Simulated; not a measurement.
# AlIr: a trial structure relaxed, part 2 of 2

Aim: relax AlIr from this start, cinnabar type (P3_221, No. 154), and see where it ends.

DFT PBE, scalar-relativistic, plane waves, PAW.

## Step 4: Coarse relaxation

File input.yaml:

```yaml
crystal:
  lattice:
    - [3.0173044646, 0.0, 0.0]
    - [0.0, 3.0173044646, 0.0]
    - [0.0, 0.0, 3.0173044646]
  atoms:
    - { symbol: Al, position: [0.5, 0.5, 0.5] }
    - { symbol: Ir, position: [0.0, 0.0, 0.0] }
basis:
  ecutwfc: 420
kpoints:
  mp_grid: { grid: [6, 6, 6] }
hamiltonian:
  xc: pbe
scf:
  occupations: { method: gaussian, width: 0.1 }
  lower_state_search: "off"
output:
  forces: true
  stress: true
  eigenvalues: true
relax:
  adjacent_minimum: "off"
  f_tol: 0.04
  max_steps: 70
  cell: { stress_tol: 0.4 }
```

Command:

```bash
$ dft run input.yaml --threads 1 --pin off --max-ram 2560MiB --backend cpu --events-out ev --progress --plain --runs-dir out
```

The log of the run, cut to the lines that bear on the results:

```text
Warning: RAYON_NUM_THREADS=1 ignored (pool sized by the plan → 1); use --threads N
[...]
Pseudopotentials: kind: paw
Pseudopotential: Al, paw, valence charge 3, recommended cutoff 420 eV (normal), Al.paw
Pseudopotential: Ir, paw, valence charge 17, recommended cutoff 420 eV (normal), Ir.paw
Functional definition: PBE
[...]
Crystal: 2 atoms, lattice volume = 27.470 Å³
Basis set: ecut = 420 eV, 515 PW (Γ), exchange–correlation on 48×48×48 points (8 copies of the dense FFT grid, shifted against one another)
Bands: 14, of which v1, the nominal top of the filled ones, is band 10 counted from 1 (9 counted from 0)
Symmetry: 48 space group operations
Space group: Pm-3m (ITA 221), of the structure as read, at distance tolerance 3.0e-5 Å
k-points: 20 of 216
[...]
SCF iter   1: F=—  HF=-12474.617863 eV  |F-HF|=—  |Δ(HF+E_count)|=         —  Δρ=3.30e-3  dr2=3.20e-3  ethr=1.77e-3  ⟨swp⟩=4.5  Hψ=1325  notcnv=0
[...]
--- Stress (GPa, compression-positive) ---
       -0.230418      -0.000000      -0.000000
       -0.000000      -0.230418       0.000000
       -0.000000       0.000000      -0.230418
  P = ⅓ Tr σ = -0.2304 GPa (-2.304 kbar)
--- Band table (eV; the first three rows and the last of 20) ---
  k-point 0: bands = ["-74.1787", "-31.0498", "-31.0498", "-31.0498", "6.3569", "12.7805", "12.7805", "16.6690", "16.6690", "16.6690", "22.5608", "22.5608", "22.5608", "28.1212"]
[...]
--- Relaxed structure (2 steps of the walk, 2 accepted, 1 SCFs on fresh bases) ---
  F+E_penalty+E_count = -12474.61809051 eV   max|allowed force component| = 6.574e-32 eV/Å   (the final SCF, on the basis selected at the relaxed cell)
  cell:  # Å, volume = 27.5561 Å³
    - [3.0204580993090873, -3.209883240645393e-35, 1.6049416203226965e-35]
    - [-3.209883240645393e-35, 3.0204580993090873, 4.012354050806741e-36]
    - [1.6049416203226965e-35, -4.012354050806741e-36, 3.0204580993090873]
  atoms:
    - { symbol: Al, position: [0.5, 0.5, 0.5] }
    - { symbol: Ir, position: [-5.485346491797256e-36, 2.7011175906577395e-36, -8.043058733543795e-87] }
```

It took 2.6 s on 1 thread of Arm Neoverse V1, shared host; peak memory 0.27 GiB.

Relaxation path:

| step | energy from step 1 (eV/cell) | largest force component (eV/Å) | pressure (GPa) | volume (Å³) |
| --- | --- | --- | --- | --- |
| 1 | 0.0000 | 0.0000 | 0.47 | 27.47 |
| 2 | 0.0000 | 0.0000 | -0.23 | 27.56 |
| 3 | -0.0001 | 0.0000 | -0.23 | 27.56 |

Step 1 is the start. Step 3 repeats the geometry before it on a plane-wave basis chosen anew for that cell, so its energy need not be comparable with the rows above.

|  | before | after | change |
| --- | --- | --- | --- |
| a (Å) | 3.017 | 3.020 | +0.1 % |
| b (Å) | 3.017 | 3.020 | +0.1 % |
| c (Å) | 3.017 | 3.020 | +0.1 % |
| volume (Å³/atom) | 13.73 | 13.78 | +0.3 % |
| shortest distance (Å) | 2.613 | 2.616 | +0.1 % |
| space group (0.01 Å) | Pm-3m | Pm-3m | same |

The run keeps the 48 symmetry operations of the start, so it could not have lowered the symmetry.

## Step 5: Full relaxation

File input.yaml:

```yaml
crystal:
  lattice:
    - [3.0204580993, 0.0, 0.0]
    - [0.0, 3.0204580993, 0.0]
    - [0.0, 0.0, 3.0204580993]
  atoms:
    - { symbol: Al, position: [0.5, 0.5, 0.5] }
    - { symbol: Ir, position: [0.0, 0.0, 0.0] }
basis:
  ecutwfc: 420
kpoints:
  mp_grid: { grid: [18, 18, 18] }
hamiltonian:
  xc: pbe
scf:
  occupations: { method: gaussian, width: 0.1 }
output:
  forces: true
  stress: true
  eigenvalues: true
relax:
  adjacent_minimum: "off"
  f_tol: 0.01
  max_steps: 80
  cell: { stress_tol: 0.05 }
```

Command:

```bash
$ dft run input.yaml --threads 1 --pin off --max-ram 2560MiB --backend cpu --events-out ev --progress --plain --runs-dir out
```

The log of the run, cut to the lines that bear on the results:

```text
Warning: RAYON_NUM_THREADS=1 ignored (pool sized by the plan → 1); use --threads N
[...]
[... 4 set-up lines as earlier in the session ...]
[...]
Crystal: 2 atoms, lattice volume = 27.556 Å³
Basis set: ecut = 420 eV, 515 PW (Γ), exchange–correlation on 48×48×48 points (8 copies of the dense FFT grid, shifted against one another)
Bands: 14, of which v1, the nominal top of the filled ones, is band 10 counted from 1 (9 counted from 0)
[... 2 set-up lines as earlier in the session ...]
k-points: 220 of 5832
[...]
SCF iter   1: F=—  HF=-12474.665397 eV  |F-HF|=—  |Δ(HF+E_count)|=         —  Δρ=2.34e-3  dr2=6.02e-4  ethr=1.77e-3  ⟨swp⟩=4.2  Hψ=14342  notcnv=0
[...]
       -0.004965      -0.000000       0.000000
       -0.000000      -0.004965      -0.000000
        0.000000      -0.000000      -0.004965
  P = ⅓ Tr σ = -0.0050 GPa (-0.050 kbar)
--- Band table (eV; the first three rows and the last of 220) ---
  k-point 0: bands = ["-74.1352", "-31.0008", "-31.0008", "-31.0008", "6.4209", "12.8313", "12.8313", "16.7402", "16.7402", "16.7402", "22.6803", "22.6803", "22.6803", "28.2446"]
[...]
--- Relaxed structure (3 steps of the walk, 3 accepted, 1 SCFs on fresh bases) ---
  F+E_penalty+E_count = -12474.66653034 eV   max|allowed force component| = 6.574e-31 eV/Å   (the final SCF, on the basis selected at the relaxed cell)
  cell:  # Å, volume = 27.4243 Å³
    - [3.0156322283786547, -1.6049416203226964e-34, -6.419766481290786e-35]
    - [-3.2098832406453924e-35, 3.0156322283786547, -6.419766481290786e-35]
    - [-6.419766481290786e-35, -6.419766481290786e-35, 3.0156322283786547]
  atoms:
    - { symbol: Al, position: [0.49999999999999994, 0.49999999999999994, 0.49999999999999994] }
    - { symbol: Ir, position: [-2.076535295910884e-49, -2.1254280874740944e-35, 2.1254280874740792e-35] }
```

It took 24 s on 1 thread of Arm Neoverse V1, shared host; peak memory 0.37 GiB.

The steps of the relaxation:

```csv
step,E - E(step 1) (eV/cell),largest force component (eV/Å),pressure (GPa),volume (Å³)
1,0.0000,0.0000,-1.09,27.56
2,-0.0004,0.0000,0.58,27.35
3,-0.0005,0.0000,0.00,27.42
4,-0.0005,0.0000,0.00,27.42
```

Step 1 is the start. Step 4 repeats the geometry before it on a plane-wave basis chosen anew for that cell, so its energy need not be comparable with the rows above.

|  | before | after | change |
| --- | --- | --- | --- |
| a (Å) | 3.020 | 3.016 | -0.2 % |
| b (Å) | 3.020 | 3.016 | -0.2 % |
| c (Å) | 3.020 | 3.016 | -0.2 % |
| volume (Å³/atom) | 13.78 | 13.71 | -0.5 % |
| shortest distance (Å) | 2.616 | 2.612 | -0.2 % |
| space group (0.01 Å) | Pm-3m | Pm-3m | same |

Forces and stress were held to the start's 48 operations: a distortion of lower symmetry was not tested.

## Step 6: Variant: mp_grid.shift [0.5, 0.5, 0.5]

File input.yaml:

```yaml
crystal:
  lattice:
    - [3.0156322284, 0.0, 0.0]
    - [0.0, 3.0156322284, 0.0]
    - [0.0, 0.0, 3.0156322284]
  atoms:
    - { symbol: Al, position: [0.5, 0.5, 0.5] }
    - { symbol: Ir, position: [0.0, 0.0, 0.0] }
basis:
  ecutwfc: 420
kpoints:
  mp_grid: { grid: [18, 18, 18], shift: [0.5, 0.5, 0.5] }
hamiltonian:
  xc: pbe
scf:
  occupations: { method: gaussian, width: 0.1 }
output:
  forces: true
  eigenvalues: true
  stress: true
```

Command:

```bash
$ dft run input.yaml --threads 1 --pin off --max-ram 2560MiB --backend cpu --events-out ev --progress --plain --runs-dir out
```

The log of the run, cut to the lines that bear on the results:

```text
Warning: RAYON_NUM_THREADS=1 ignored (pool sized by the plan → 1); use --threads N
[...]
[... 4 set-up lines as earlier in the session ...]
[...]
Crystal: 2 atoms, lattice volume = 27.424 Å³
Basis set: ecut = 420 eV, 515 PW (Γ), exchange–correlation on 48×48×48 points (8 copies of the dense FFT grid, shifted against one another)
Bands: 14, of which v1, the nominal top of the filled ones, is band 10 counted from 1 (9 counted from 0)
[... 2 set-up lines as earlier in the session ...]
k-points: 165 of 5832
[...]
SCF iter   1: F=—  HF=-12474.665106 eV  |F-HF|=—  |Δ(HF+E_count)|=         —  Δρ=2.43e-3  dr2=5.93e-4  ethr=1.77e-3  ⟨swp⟩=4.1  Hψ=10746  notcnv=0
[...]
SCF iter   6: F=-12474.665786 eV  HF=-12474.665786 eV  |F-HF|=5.06e-10  |Δ(HF+E_count)|=   3.79e-9  Δρ=2.81e-6  dr2=1.17e-9  ethr=6.12e-11  ⟨swp⟩=1.9  Hψ=7247  notcnv=0
[...]
SCF converged after 6 iterations
Free energy (F): -12474.665786 eV
[...]
E sigma→0 (E₀):  -12474.664653 eV
Entropy (-TS):   -0.002266 eV (-1.133 meV/atom)
Fermi energy:    18.519006 eV
[...]
--- Forces (eV/Å), atoms counted from 1 ---
  atom   1  Al     0.00000000    -0.00000000     0.00000000
  atom   2  Ir    -0.00000000     0.00000000     0.00000000
[...]
--- Stress (GPa, compression-positive) ---
       -0.013331       0.000000       0.000000
        0.000000      -0.013331       0.000000
        0.000000       0.000000      -0.013331
  P = ⅓ Tr σ = -0.0133 GPa (-0.133 kbar)
--- Band table (eV; the first three rows and the last of 165) ---
  k-point 0: bands = ["-74.1369", "-31.0035", "-31.0034", "-31.0034", "6.4672", "12.8475", "12.8475", "16.6866", "16.7061", "16.7061", "22.6512", "22.6621", "22.6621", "28.2722"]
[...]
```

It took 3.8 s on 1 thread of Arm Neoverse V1, shared host; peak memory 0.33 GiB.

```
    run     ending  energy change  pressure (GPa)  gap (eV)  force (eV/Å)  cycles   time
 step 5  converged              0             0.0      0.00          0.00       -   24 s
variant  converged  +0.4 meV/atom             0.0      0.00          0.00       6  3.8 s
```

Changing the k-point mesh hardly moves the energy: +0.4 meV/atom.

## Step 7: Results

What follows sums up all 2 parts. Changes of volume or cell count from the first structure of part 1.

Formation energies count from the elements, computed with the same settings in runs not shown here.

```
                          quantity                                                                      value
                              cell  a = 3.016 Å, b = 3.016 Å, c = 3.016 Å, α = 90.00°, β = 90.00°, γ = 90.00°
                       space group                                                            Pm-3m (No. 221)
                            volume                                                              13.71 Å³/atom
                   gap on the mesh                                                               none (metal)
formation energy from the elements                                                             -0.925 eV/atom
```

What this shows: The structure ended in another space group than at the start: P3_221 to Pm-3m. With -0.92 eV/atom it lies under the elements, which doesn't yet make it stable against other compounds of them. Spin-orbit coupling is left out for Ir.
